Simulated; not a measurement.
# MnAu3: the cost of one run

Method: DFT PBE, scalar-relativistic, plane waves, PAW.

1 further run of the same task is left out (it didn't finish).

## Step 1: Starting point

The structure is hexagonal, space group P6/mmm (No. 191). The conventional cell has a = 4.246 Å, b = 4.246 Å, c = 4.481 Å, α = 90.00°, β = 90.00°, γ = 120.00°. Mn (site symmetry 6/mmm) has 8 Au at 2.24 to 2.45 Å as nearest neighbours. Au (site symmetry 6/mmm) is surrounded by 2 Mn at 2.24 Å. Au (site symmetry -6m2) is surrounded by 3 Mn at 2.45 Å and 3 Au at 2.45 Å.

Structure file:

```cif
data_structure
_symmetry_space_group_name_H-M 'P6/mmm'
_symmetry_Int_Tables_number 191
_cell_length_a 4.2458
_cell_length_b 4.2458
_cell_length_c 4.4810
_cell_angle_alpha 90.000
_cell_angle_beta 90.000
_cell_angle_gamma 120.000
_cell_volume 69.96
loop_
_atom_site_label
_atom_site_type_symbol
_atom_site_symmetry_multiplicity
_atom_site_Wyckoff_symbol
_atom_site_fract_x
_atom_site_fract_y
_atom_site_fract_z
_atom_site_occupancy
Mn1 Mn 1 a 0.00000 0.00000 0.00000 1
Au1 Au 1 b 0.00000 0.00000 0.50000 1
Au2 Au 2 c 0.33333 0.66667 0.00000 1
```

(A quick probe on a coarse mesh, which set the mesh and smearing, is not shown.)

## Step 3: A loose first relaxation

input.yaml

```yaml
crystal:
  lattice:
    - [4.2458114946, 0.0, 0.0]
    - [-2.1229057473, 3.6769806141, 0.0]
    - [0.0, 0.0, 4.4810134402]
  atoms:
    - { symbol: Mn, position: [0.0, 0.0, 0.0], spin: 2.53 }
    - { symbol: Au, position: [0.0, 0.0, 0.5], spin: 0.19 }
    - { symbol: Au, position: [0.3333333333, 0.6666666667, 0.0] }
    - { symbol: Au, position: [0.6666666667, 0.3333333333, 0.0] }
basis:
  ecutwfc: 420
kpoints:
  mp_grid: { grid: [6, 6, 4] }
hamiltonian:
  xc: pbe
scf:
  occupations: { method: gaussian, width: 0.1 }
  lower_state_search: "off"
output:
  forces: true
  stress: true
  eigenvalues: true
  populations: true
magnetization:
  spin_polarized: true
relax:
  adjacent_minimum: "off"
  f_tol: 0.04
  max_steps: 70
  cell: { stress_tol: 0.4 }
```

On the command line:

```
$ dft run input.yaml --threads 1 --pin off --max-ram 2560MiB --backend cpu --events-out ev --progress --plain --runs-dir out
```

Q: Estimate wall time and peak memory on 1 thread of Intel Xeon Platinum 8488C (Sapphire Rapids), shared host.

About 92 s, with a peak of 0.52 GiB.
